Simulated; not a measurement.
# CaCd3F8: the cell at several levels of theory, part 3 of 3

The system is CaCd3F8 built on the fluorite host prototype, a generated structure that needn't be the ground state.

Plane waves.

### Step 4. Relaxing with PBEsol

Start: the result of step 2.

The input, input.yaml:

```yaml
crystal:
  lattice:
    - [3.8845932723, -5.4900278747, 0.0]
    - [3.8845932723, 5.4900278747, 0.0]
    - [0.0, 0.0, 3.8797330793]
  atoms:
    - { symbol: Cd, position: [0.0, 0.0, 0.0] }
    - { symbol: F, position: [0.3750079174, 0.6249920826, 0.5] }
    - { symbol: F, position: [0.1249146831, 0.8750853169, 0.5] }
    - { symbol: Cd, position: [0.5, 0.0, 0.5] }
    - { symbol: F, position: [0.8750548368, 0.6253009792, 0.0] }
    - { symbol: F, position: [0.6253009792, 0.8750548368, 0.0] }
    - { symbol: Cd, position: [0.0, 0.5, 0.5] }
    - { symbol: F, position: [0.3746990208, 0.1249451632, 0.0] }
    - { symbol: F, position: [0.1249451632, 0.3746990208, 0.0] }
    - { symbol: Ca, position: [0.5, 0.5, 0.0] }
    - { symbol: F, position: [0.8750853169, 0.1249146831, 0.5] }
    - { symbol: F, position: [0.6249920826, 0.3750079174, 0.5] }
kpoints:
  mp_grid: { grid: [4, 4, 6] }
hamiltonian:
  xc: pbesol
scf:
  occupations: { method: fermi_dirac, width: 0.02 }
relax:
  f_tol: 0.005
  cell: {}
```

Standard output:

```text
Engine: dft, x86_64-unknown-linux-gnu
Pseudopotentials: kind: paw
Pseudopotential: Cd, paw, valence charge 20, recommended cutoff 420 eV (normal), Cd.paw
Pseudopotential: F, paw, valence charge 7, recommended cutoff 420 eV (normal), F.paw
Pseudopotential: Ca, paw, valence charge 10, recommended cutoff 420 eV (normal), Ca.paw
Functional definition: PBEsol
  exchange = pbesol_x
  correlation = pbesol_c
Crystal: 12 atoms, lattice volume = 165.482 Å³
Basis set: ecut = 420 eV, 3251 PW (Γ), exchange–correlation on 90×90×54 points (8 copies of the dense FFT grid, shifted against one another)
Bands: 76, of which v1, the nominal top of the filled ones, is band 63 counted from 1 (62 counted from 0)
Symmetry: 8 space group operations
Space group: Cmmm (ITA 65), of the structure as read, at distance tolerance 5.5e-5 Å
k-points: 28 of 96
Non-local potential: Cd, projectors of the file, l = 0: 3, l = 1: 2, l = 2: 2, l = 3: 1
Non-local potential: F, projectors of the file, l = 0: 2, l = 1: 2, l = 2: 1
Non-local potential: Ca, projectors of the file, l = 0: 3, l = 1: 2, l = 2: 2
PAW form: soft (Blöchl's): semilocal exchange-correlation on the pseudo side does not see the compensation charge
PAW frozen core: Cd, regenerated for the run's functional, and the local potential with it (the file was generated under x = pbe(κ = 0.804, μ = 0.2195149727645171), c = pbe(β = 0.06672455060314922))
PAW frozen core: F, regenerated for the run's functional, and the local potential with it (the file was generated under x = pbe(κ = 0.804, μ = 0.2195149727645171), c = pbe(β = 0.06672455060314922))
PAW frozen core: Ca, regenerated for the run's functional, and the local potential with it (the file was generated under x = pbe(κ = 0.804, μ = 0.2195149727645171), c = pbe(β = 0.06672455060314922))
PAW one-centre angular grid: Cd, 590 points (default); XC on 64 Gauss nodes
PAW one-centre angular grid: F, 110 points (default); XC on 64 Gauss nodes
PAW one-centre angular grid: Ca, 110 points (default); XC on 64 Gauss nodes
Initial density: superposition of atomic densities (neutral atoms: chi_scale 0, normalization atom), corrected by the library's trained network
Initial wavefunctions: pseudopotential atomic-orbital guess
Functional: x = pbesol(κ = 0.804, μ = 0.12345679012345678), c = pbesol(β = 0.046)
SCF iter   1: F=—  HF=-32758.409329 eV  |F-HF|=—  |Δ(HF+E_count)|=         —  Δρ=1.62e-2  dr2=2.81e-1  ethr=1.77e-3  ⟨swp⟩=7.9  Hψ=8721  notcnv=0  defer=11
preconditioner: auto → Resta (q_TF=auto, 2.607 Å⁻¹)  ε∞=4.5  [insulator: Δε(μ)=3.142 eV  Ē_g=15.340 eV  σ=0.020 eV  W_gap=1.00  n_scr=56 (ndim 8)  ℏωp=28.9 eV  f_vac=0.142  D(μ)=0.00/eV (n_scr^D=0)  ε∞_Penn≈4.5]
SCF iter   2: F=—  HF=-32758.330463 eV  |F-HF|=—  |Δ(HF+E_count)|=   7.89e-2  Δρ=3.00e-3  dr2=6.38e-3  ethr=2.23e-4  ⟨swp⟩=2.0  Hψ=3903  notcnv=0  defer=224
SCF iter   3: F=—  HF=-32758.330720 eV  |F-HF|=—  |Δ(HF+E_count)|=   2.57e-4  Δρ=1.17e-3  dr2=1.53e-3  ethr=5.06e-6  ⟨swp⟩=3.0  Hψ=3445  notcnv=0  defer=224
SCF iter   4: F=—  HF=-32758.329673 eV  |F-HF|=—  |Δ(HF+E_count)|=   1.05e-3  Δρ=3.83e-4  dr2=2.08e-4  ethr=1.21e-6  ⟨swp⟩=2.0  Hψ=3466  notcnv=0  defer=224
SCF iter   5: F=—  HF=-32758.329706 eV  |F-HF|=—  |Δ(HF+E_count)|=   3.30e-5  Δρ=7.50e-5  dr2=1.28e-5  ethr=1.65e-7  ⟨swp⟩=3.0  Hψ=4039  notcnv=0  defer=224
SCF iter   6: F=—  HF=-32758.330859 eV  |F-HF|=—  |Δ(HF+E_count)|=   1.15e-3  Δρ=4.67e-5  dr2=2.75e-6  ethr=1.02e-8  ⟨swp⟩=2.0  Hψ=3556  notcnv=0  defer=224
SCF iter   7: F=—  HF=-32758.330862 eV  |F-HF|=—  |Δ(HF+E_count)|=   2.99e-6  Δρ=2.57e-5  dr2=8.33e-7  ethr=2.18e-9  ⟨swp⟩=2.0  Hψ=3285  notcnv=0  defer=224
SCF iter   8: F=-32758.330863 eV  HF=-32758.330863 eV  |F-HF|=1.38e-7  |Δ(HF+E_count)|=   9.24e-7  Δρ=5.00e-6  dr2=4.25e-8  ethr=7.94e-11  ⟨swp⟩=2.9  Hψ=7483  notcnv=0
SCF 1 converged in 8 iterations: F = -32758.330863 eV  dr2 = 4.25e-8
relax step   1: F+E_penalty+E_count = -32758.33086335 eV  Δ(F+E_penalty+E_count) = +0.000e0 eV  max|allowed force component| = 4.950e-2 eV/Å  Δτ_max = 0.0000 Å  P = -4.774 GPa  Ω = 165.482 Å³  (8 SCF iters, dr2 threshold 1.00e-7 eV, accepted)
Crystal: 12 atoms, lattice volume = 156.862 Å³
Basis set: ecut = 420 eV, 3079 PW (Γ), exchange–correlation on 90×90×54 points (8 copies of the dense FFT grid, shifted against one another)
Initial density: handed on by an earlier stage of this run
Initial wavefunctions: those handed on with the density
iter 1 solved again at ethr=7.68e-5 eV; its pass at ethr=3.10e-3 eV (dr2=9.68e-2 eV) is discarded
SCF iter   1: F=—  HF=-32758.526842 eV  |F-HF|=—  |Δ(HF+E_count)|=         —  Δρ=6.46e-3  dr2=9.53e-2  ethr=7.68e-5  ⟨swp⟩=1.5  Hψ=8624  notcnv=0
preconditioner: auto → Resta (q_TF=auto, 2.630 Å⁻¹)  ε∞=4.6  [insulator: Δε(μ)=3.445 eV  Ē_g=15.730 eV  σ=0.020 eV  W_gap=1.00  n_scr=56 (ndim 8)  ℏωp=29.6 eV  f_vac=0.125  D(μ)=0.00/eV (n_scr^D=0)  ε∞_Penn≈4.6]
SCF iter   2: F=—  HF=-32758.497648 eV  |F-HF|=—  |Δ(HF+E_count)|=   2.92e-2  Δρ=3.40e-3  dr2=1.79e-2  ethr=7.57e-5  ⟨swp⟩=2.1  Hψ=3469  notcnv=0
SCF iter   3: F=—  HF=-32758.490070 eV  |F-HF|=—  |Δ(HF+E_count)|=   7.58e-3  Δρ=1.36e-3  dr2=4.19e-3  ethr=1.42e-5  ⟨swp⟩=2.9  Hψ=3908  notcnv=0  defer=252
SCF iter   4: F=—  HF=-32758.490322 eV  |F-HF|=—  |Δ(HF+E_count)|=   2.52e-4  Δρ=4.57e-4  dr2=3.76e-4  ethr=3.32e-6  ⟨swp⟩=2.0  Hψ=3134  notcnv=0  defer=252
SCF iter   5: F=—  HF=-32758.490163 eV  |F-HF|=—  |Δ(HF+E_count)|=   1.59e-4  Δρ=1.93e-4  dr2=6.28e-5  ethr=2.98e-7  ⟨swp⟩=2.0  Hψ=3404  notcnv=0  defer=252
SCF iter   6: F=—  HF=-32758.490261 eV  |F-HF|=—  |Δ(HF+E_count)|=   9.78e-5  Δρ=1.36e-4  dr2=1.88e-5  ethr=4.99e-8  ⟨swp⟩=2.0  Hψ=3226  notcnv=0  defer=252
SCF iter   7: F=—  HF=-32758.490269 eV  |F-HF|=—  |Δ(HF+E_count)|=   8.74e-6  Δρ=4.36e-5  dr2=2.26e-6  ethr=1.49e-8  ⟨swp⟩=2.0  Hψ=3275  notcnv=0  defer=252
SCF iter   8: F=-32758.490275 eV  HF=-32758.490274 eV  |F-HF|=5.25e-7  |Δ(HF+E_count)|=   4.94e-6  Δρ=9.71e-6  dr2=1.30e-7  ethr=9.52e-10  ⟨swp⟩=4.0  Hψ=6471  notcnv=0
SCF 2 converged in 8 iterations: F = -32758.490275 eV  dr2 = 1.30e-7
relax step   2: F+E_penalty+E_count = -32758.49027473 eV  Δ(F+E_penalty+E_count) = -1.594e-1 eV  max|allowed force component| = 4.179e-2 eV/Å  Δτ_max = 0.0073 Å  P = +0.445 GPa  Ω = 156.862 Å³  energy of the carried Pulay correction = +3.625e-2 eV  (8 SCF iters, dr2 threshold 1.20e-6 eV, accepted)
Crystal: 12 atoms, lattice volume = 157.539 Å³
iter 1 solved again at ethr=8.56e-7 eV; its pass at ethr=3.10e-3 eV (dr2=1.08e-3 eV) is discarded
SCF iter   1: F=—  HF=-32758.487992 eV  |F-HF|=—  |Δ(HF+E_count)|=         —  Δρ=8.12e-4  dr2=9.31e-4  ethr=8.56e-7  ⟨swp⟩=2.2  Hψ=8726  notcnv=0
preconditioner: auto → Resta (q_TF=auto, 2.629 Å⁻¹)  ε∞=4.5  [insulator: Δε(μ)=3.514 eV  Ē_g=15.754 eV  σ=0.020 eV  W_gap=1.00  n_scr=56 (ndim 8)  ℏωp=29.6 eV  f_vac=0.133  D(μ)=0.00/eV (n_scr^D=0)  ε∞_Penn≈4.5]
SCF iter   2: F=—  HF=-32758.488981 eV  |F-HF|=—  |Δ(HF+E_count)|=   9.89e-4  Δρ=3.97e-4  dr2=1.95e-4  ethr=7.39e-7  ⟨swp⟩=2.0  Hψ=2979  notcnv=0
SCF iter   3: F=—  HF=-32758.488621 eV  |F-HF|=—  |Δ(HF+E_count)|=   3.59e-4  Δρ=1.18e-4  dr2=2.51e-5  ethr=1.55e-7  ⟨swp⟩=2.1  Hψ=3206  notcnv=0
SCF iter   4: F=—  HF=-32758.488616 eV  |F-HF|=—  |Δ(HF+E_count)|=   5.07e-6  Δρ=4.79e-5  dr2=3.29e-6  ethr=1.99e-8  ⟨swp⟩=2.0  Hψ=2822  notcnv=0
SCF iter   5: F=-32758.488617 eV  HF=-32758.488617 eV  |F-HF|=5.65e-7  |Δ(HF+E_count)|=   7.09e-7  Δρ=1.80e-5  dr2=4.68e-7  ethr=4.04e-10  ⟨swp⟩=4.0  Hψ=6780  notcnv=0
SCF 3 converged in 5 iterations: F = -32758.488617 eV  dr2 = 4.68e-7
relax step   3: F+E_penalty+E_count = -32758.48861724 eV  Δ(F+E_penalty+E_count) = +1.657e-3 eV  max|allowed force component| = 6.523e-3 eV/Å  Δτ_max = 0.0050 Å  P = -0.034 GPa  Ω = 157.539 Å³  energy of the carried Pulay correction = +3.333e-2 eV  (5 SCF iters, dr2 threshold 5.09e-7 eV, accepted)
[... 10 lines left out ...]
relax step   4: F+E_penalty+E_count = -32758.48881969 eV  Δ(F+E_penalty+E_count) = -2.024e-4 eV  max|allowed force component| = 1.129e-3 eV/Å  Δτ_max = 0.0008 Å  P = -0.003 GPa  Ω = 157.497 Å³  energy of the carried Pulay correction = +3.352e-2 eV  (6 SCF iters, dr2 threshold 2.66e-9 eV, accepted)
[... 10 lines left out ...]
relax step   5: F+E_penalty+E_count = -32758.46383089 eV  Δ(F+E_penalty+E_count) = +2.499e-2 eV  max|allowed force component| = 1.212e-3 eV/Å  Δτ_max = 0.0000 Å  P = -0.332 GPa  Ω = 157.497 Å³  stress off target by 3.37e-1 GPa  SCF on the basis re-selected at this cell (its energy is not comparable with the rows above)  (7 SCF iters)
[... 10 lines left out ...]
relax step   6: F+E_penalty+E_count = -32758.46639337 eV  Δ(F+E_penalty+E_count) = -2.562e-3 eV  max|allowed force component| = 5.144e-4 eV/Å  Δτ_max = 0.0003 Å  P = -0.007 GPa  Ω = 157.016 Å³  energy of the carried Pulay correction = +2.051e-3 eV  (5 SCF iters, dr2 threshold 2.85e-7 eV, accepted)
iter 1 solved again at ethr=8.80e-8 eV; its pass at ethr=3.10e-3 eV (dr2=1.11e-4 eV) is discarded
SCF iter   1: F=—  HF=-32758.464991 eV  |F-HF|=—  |Δ(HF+E_count)|=         —  Δρ=3.61e-5  dr2=5.10e-7  ethr=8.80e-8  ⟨swp⟩=3.3  Hψ=16677  notcnv=0
preconditioner: auto → Resta (q_TF=auto, 2.630 Å⁻¹)  ε∞=4.5  [insulator: Δε(μ)=3.521 eV  Ē_g=15.774 eV  σ=0.020 eV  W_gap=1.00  n_scr=56 (ndim 8)  ℏωp=29.6 eV  f_vac=0.131  D(μ)=0.00/eV (n_scr^D=0)  ε∞_Penn≈4.5]
SCF iter   2: F=—  HF=-32758.464636 eV  |F-HF|=—  |Δ(HF+E_count)|=   3.55e-4  Δρ=1.90e-5  dr2=2.28e-7  ethr=4.05e-10  ⟨swp⟩=2.2  Hψ=3822  notcnv=0
SCF iter   3: F=—  HF=-32758.464636 eV  |F-HF|=—  |Δ(HF+E_count)|=   1.50e-7  Δρ=8.49e-6  dr2=8.07e-8  ethr=1.81e-10  ⟨swp⟩=2.0  Hψ=3142  notcnv=0
SCF iter   4: F=—  HF=-32758.464636 eV  |F-HF|=—  |Δ(HF+E_count)|=   9.03e-8  Δρ=2.97e-6  dr2=1.43e-8  ethr=6.40e-11  ⟨swp⟩=2.0  Hψ=3140  notcnv=0
SCF iter   5: F=—  HF=-32758.464636 eV  |F-HF|=—  |Δ(HF+E_count)|=   2.94e-8  Δρ=1.56e-6  dr2=3.22e-9  ethr=1.13e-11  ⟨swp⟩=2.0  Hψ=3165  notcnv=0
SCF iter   6: F=—  HF=-32758.464636 eV  |F-HF|=—  |Δ(HF+E_count)|=   7.88e-9  Δρ=7.97e-7  dr2=6.35e-10  ethr=2.56e-12  ⟨swp⟩=2.0  Hψ=3520  notcnv=0
SCF iter   7: F=-32758.464636 eV  HF=-32758.464636 eV  |F-HF|=2.18e-11  |Δ(HF+E_count)|=  4.00e-10  Δρ=2.26e-7  dr2=4.86e-11  ethr=1.00e-12  ⟨swp⟩=2.8  Hψ=7340  notcnv=0
SCF 7 converged in 7 iterations: F = -32758.464636 eV  dr2 = 4.86e-11
relax step   7: F+E_penalty+E_count = -32758.46463631 eV  Δ(F+E_penalty+E_count) = +1.757e-3 eV  max|allowed force component| = 4.724e-4 eV/Å  Δτ_max = 0.0000 Å  P = -0.022 GPa  Ω = 157.016 Å³  stress off target by 2.63e-2 GPa  SCF on the basis re-selected at this cell (its energy is not comparable with the rows above)  (7 SCF iters)
basis re-selected at this cell: Δ(F+E_penalty+E_count) = +1.757e-3 eV, ΔP = -0.015 GPa vs the last step (what re-selecting the basis moved, of the pressure what is left beyond the Pulay correction that the steps carried, after the strain that the cell walked since its last selection, with what the two solves' SCF thresholds leave and, on support functions, any second-order correction that the steps lacked; it is no measure of the basis error at this ecutwfc). This SCF's stress stands 2.63e-2 GPa from its target on what of the cell is left free (relax.cell.stress_tol is 5.00e-2 GPa) and its largest allowed force component is 4.72e-4 eV/Å (relax.f_tol is 5.00e-3 eV/Å): within both
SCF converged after 7 iterations
Free energy (F): -32758.464636 eV
Harris-Foulkes:  -32758.464636 eV  (|F-HF|=2.18e-11)
Internal energy: -32758.464636 eV  (E = F + TS)
E sigma→0 (E₀):  -32758.464636 eV
Fermi energy:    7.465390 eV
--- Per-component energies (eV) ---
  E_band       = -1652.906619
  E_kinetic    = 3443.143690
  E_local      = -15000.014851  (includes V_loc(G=0)·N_el)
  E_nonlocal   = 775.939421
  E_hartree    = 6497.723696
  E_xc         = -1288.087162
  E_vxc        = -1640.653324  (∫ρ·V_xc dr)
  E_paw        = -14437.905073  (= ΣΔE_a)
  E_vpaw       = -2226.785170  (= ΣTr[D̂ρ^β])
  E_aug_tail   = 0.016238  (compensation charges beyond the density's cutoff)
  E_ewald      = -12750.764811
  E_core_change = 1.484215  (= ΣΔE_core)
  E_smearing   = -0.000000  (= −TS)
  E_closure    = -0.000000  (closes the sum)
  Σ components = -32758.464636   (vs F -32758.464636, Δ=0.00e0)
--- Forces (eV/Å), atoms counted from 1 ---
  atom   1  Cd    -0.00000000     0.00000000     0.00000000
  atom   2  F     -0.00000000    -0.00047240     0.00000000
  atom   3  F      0.00000000     0.00024901     0.00000000
  atom   4  Cd     0.00000000     0.00000000     0.00000000
  atom   5  F     -0.00036667    -0.00024147     0.00000000
  atom   6  F     -0.00036667     0.00024147     0.00000000
  atom   7  Cd     0.00000000     0.00000000     0.00000000
  atom   8  F      0.00036667    -0.00024147    -0.00000000
  atom   9  F      0.00036667     0.00024147    -0.00000000
  atom  10  Ca    -0.00000000     0.00000000     0.00000000
  atom  11  F     -0.00000000    -0.00024901    -0.00000000
  atom  12  F      0.00000000     0.00047240    -0.00000000
  max |Σ_I F_I| component: 5.42e-20 eV/Å
--- Stress (GPa, compression-positive) ---
       -0.020264       0.000000       0.000000
        0.000000      -0.020015      -0.000000
        0.000000      -0.000000      -0.026266
  P = ⅓ Tr σ = -0.0222 GPa (-0.222 kbar)
--- Band table (eV; the first three rows and the last of 28) ---
  k-point 0: bands = ["-92.5854", "-92.5853", "-92.5633", "-53.7257", "-53.7254", "-53.7205", "-53.7196", "-53.7196", "-53.7193", "-53.7026", "-53.6992", "-53.6971", "-30.3237", "-14.9157", "-14.6950", "-14.5275", "-14.4207", "-14.3962", "-14.3789", "-14.2201", "-13.8550", "-11.4440", "-11.2321", "-11.1034", "0.1761", "0.2064", "0.2206", "0.4614", "0.4752", "0.5714", "0.7723", "0.9190", "1.2513", "1.3014", "1.3278", "1.3537", "1.3925", "1.4114", "1.5784", "2.4657", "2.8407", "2.8548", "2.8599", "3.4600", "3.4754", "3.5379", "3.8301", "3.9510", "3.9738", "4.0239", "4.1222", "4.3274", "4.4546", "4.8027", "4.8143", "4.8229", "5.1946", "5.2014", "5.2050", "5.2525", "5.2749", "5.5538", "5.5740", "9.2231", "12.7019", "13.1206", "14.3745", "14.7376", "14.9372", "14.9423", "15.7165", "15.9672", "16.2624", "16.5493", "17.8610", "18.3717"]
  k-point 1: bands = ["-92.5854", "-92.5853", "-92.5632", "-53.7256", "-53.7253", "-53.7204", "-53.7200", "-53.7199", "-53.7193", "-53.7026", "-53.6996", "-53.6971", "-30.3202", "-14.8772", "-14.6342", "-14.5300", "-14.4279", "-14.4052", "-14.3875", "-14.2801", "-13.9064", "-11.3389", "-11.2306", "-11.1650", "0.2844", "0.2926", "0.3429", "0.5555", "0.5824", "0.6452", "0.8157", "0.9344", "1.2155", "1.2659", "1.2782", "1.3249", "1.3292", "1.3315", "1.4920", "2.2482", "2.5228", "3.0170", "3.1021", "3.1534", "3.4084", "3.5024", "3.8727", "3.9443", "3.9688", "4.1311", "4.1981", "4.3314", "4.5529", "4.5957", "4.7243", "4.7329", "5.0826", "5.2160", "5.2352", "5.2465", "5.3259", "5.4137", "5.5036", "9.8164", "12.8751", "13.2312", "14.4719", "14.5827", "14.9445", "15.5502", "15.9097", "15.9683", "16.1637", "16.7611", "17.1866", "17.7436"]
  k-point 2: bands = ["-92.5853", "-92.5853", "-92.5632", "-53.7256", "-53.7253", "-53.7206", "-53.7205", "-53.7204", "-53.7193", "-53.7026", "-53.7002", "-53.6971", "-30.3130", "-14.8054", "-14.5351", "-14.5286", "-14.4744", "-14.3751", "-14.3741", "-14.3687", "-14.0460", "-11.2902", "-11.2275", "-11.1459", "0.4404", "0.4644", "0.6818", "0.7270", "0.7443", "0.8011", "0.9288", "1.0477", "1.1059", "1.1394", "1.1784", "1.2291", "1.2797", "1.2907", "1.3903", "2.0768", "2.2275", "2.7508", "2.9097", "3.3059", "3.4733", "3.4796", "3.7081", "3.7326", "3.8415", "4.1126", "4.1408", "4.2856", "4.4786", "4.4833", "4.5402", "4.7811", "4.9168", "5.1685", "5.2389", "5.3457", "5.3580", "5.3663", "5.5684", "11.1326", "13.2821", "13.3148", "14.2984", "14.6468", "15.2294", "15.6192", "15.8630", "16.3973", "16.5441", "16.6011", "16.8390", "17.5637"]
  k-point 27: bands = ["-92.5853", "-92.5853", "-92.5632", "-53.7256", "-53.7252", "-53.7210", "-53.7209", "-53.7204", "-53.7192", "-53.7026", "-53.7005", "-53.6970", "-30.3094", "-14.7465", "-14.6570", "-14.4420", "-14.4257", "-14.4226", "-14.3874", "-14.2220", "-14.2186", "-11.3594", "-11.2407", "-11.0477", "0.3657", "0.4592", "0.5125", "0.6188", "0.6664", "0.6910", "1.0432", "1.1832", "1.2392", "1.3766", "1.3797", "1.4102", "1.4546", "1.4669", "1.5834", "2.3102", "2.6204", "2.6932", "2.8485", "2.8583", "2.8607", "2.9973", "3.4926", "3.5408", "3.6836", "3.8292", "4.0000", "4.1537", "4.1544", "4.5517", "4.5535", "5.0161", "5.1860", "5.1937", "5.2178", "5.4744", "5.5180", "5.5639", "5.6103", "12.7015", "13.0725", "13.2222", "14.4610", "14.7677", "14.8005", "14.8374", "15.6859", "15.8058", "16.0103", "16.0451", "16.2600", "17.8941"]
--- Relaxed structure (5 steps of the walk, 5 accepted, 2 SCFs on fresh bases) ---
  F+E_penalty+E_count = -32758.46463631 eV   max|allowed force component| = 4.724e-4 eV/Å   (the final SCF, on the basis selected at the relaxed cell)
  cell:  # Å, volume = 157.0163 Å³
    - [3.817804148076925, -5.394665443897225, 0.0]
    - [3.817804148076925, 5.394665443897225, 0.0]
    - [0.0, 0.0, 3.8118568135710915]
  atoms:
    - { symbol: Cd, position: [7.164322597969816e-21, -6.001392855946106e-21, 0.0] }
    - { symbol: F, position: [0.37474708964440206, 0.6252529103555979, 0.5000000000000001] }
    - { symbol: F, position: [0.12491068024694524, 0.8750893197530547, 0.5000000000000001] }
    - { symbol: Cd, position: [0.5, 0.0, 0.5000000000000001] }
    - { symbol: F, position: [0.8754269499621703, 0.6254803223958347, 0.0] }
    - { symbol: F, position: [0.6254803223958347, 0.8754269499621703, 0.0] }
    - { symbol: Cd, position: [0.0, 0.5, 0.5000000000000001] }
    - { symbol: F, position: [0.37451967760416544, 0.12457305003782974, 0.0] }
    - { symbol: F, position: [0.12457305003782974, 0.37451967760416544, 0.0] }
    - { symbol: Ca, position: [0.5, 0.5, 0.0] }
    - { symbol: F, position: [0.8750893197530547, 0.12491068024694524, 0.5000000000000001] }
    - { symbol: F, position: [0.6252529103555979, 0.37474708964440206, 0.5000000000000001] }
```

Wall time 13 s (1 × NVIDIA H100 80GB HBM3 with 2 threads of AMD EPYC 7R13 (Zen 3), shared host); peak host memory 1.2 GiB.

The path of the relaxation:

```csv
step,energy change (meV/atom),largest force (eV/Å),pressure (GPa),volume (Å³/atom)
1,0.0,0.0495,-4.77,13.790
2,-13.3,0.0418,0.45,13.072
3,-13.1,0.0065,-0.03,13.128
4,-13.2,0.0011,0.00,13.125
5,-11.1,0.0012,-0.33,13.125
6,-11.3,0.0005,-0.01,13.085
7,-11.1,0.0005,-0.02,13.085
```

Steps 5, 7 solve the same cell on a plane-wave basis chosen anew, so the energy can jump there without a move.

The table lists every geometry solved, with passes on a fresh basis, whose energies don't compare exactly with the rows above.

|  | before | after | change |
| --- | --- | --- | --- |
| a (Å) | 7.769 | 7.636 | -1.72 % |
| b (Å) | 10.980 | 10.789 | -1.74 % |
| c (Å) | 3.880 | 3.812 | -1.75 % |
| volume (Å³/atom) | 13.790 | 13.085 | -5.12 % |
| shortest distance (Å) | 2.376 | 2.334 | -1.75 % |
| space group | Cmmm | Cmmm | same |

### Step 5. The cells side by side

What follows sums up all 3 parts.

| level | a (Å) | b (Å) | c (Å) | volume (Å³/atom) | space group | SCF geometries |
| --- | --- | --- | --- | --- | --- | --- |
| PBE | 7.769 | 10.980 | 3.880 | 13.790 | Cmmm | 10 |
| r2SCAN | 7.643 | 10.804 | 3.817 | 13.134 | Cmmm | 5 |
| PBEsol | 7.636 | 10.789 | 3.812 | 13.085 | Cmmm | 7 |

The first relaxation changed the volume by +20.8 % from the start. PBEsol gives the smallest cell and PBE the largest; they differ by 5.4 % in volume, a mean of 1.8 % in length.
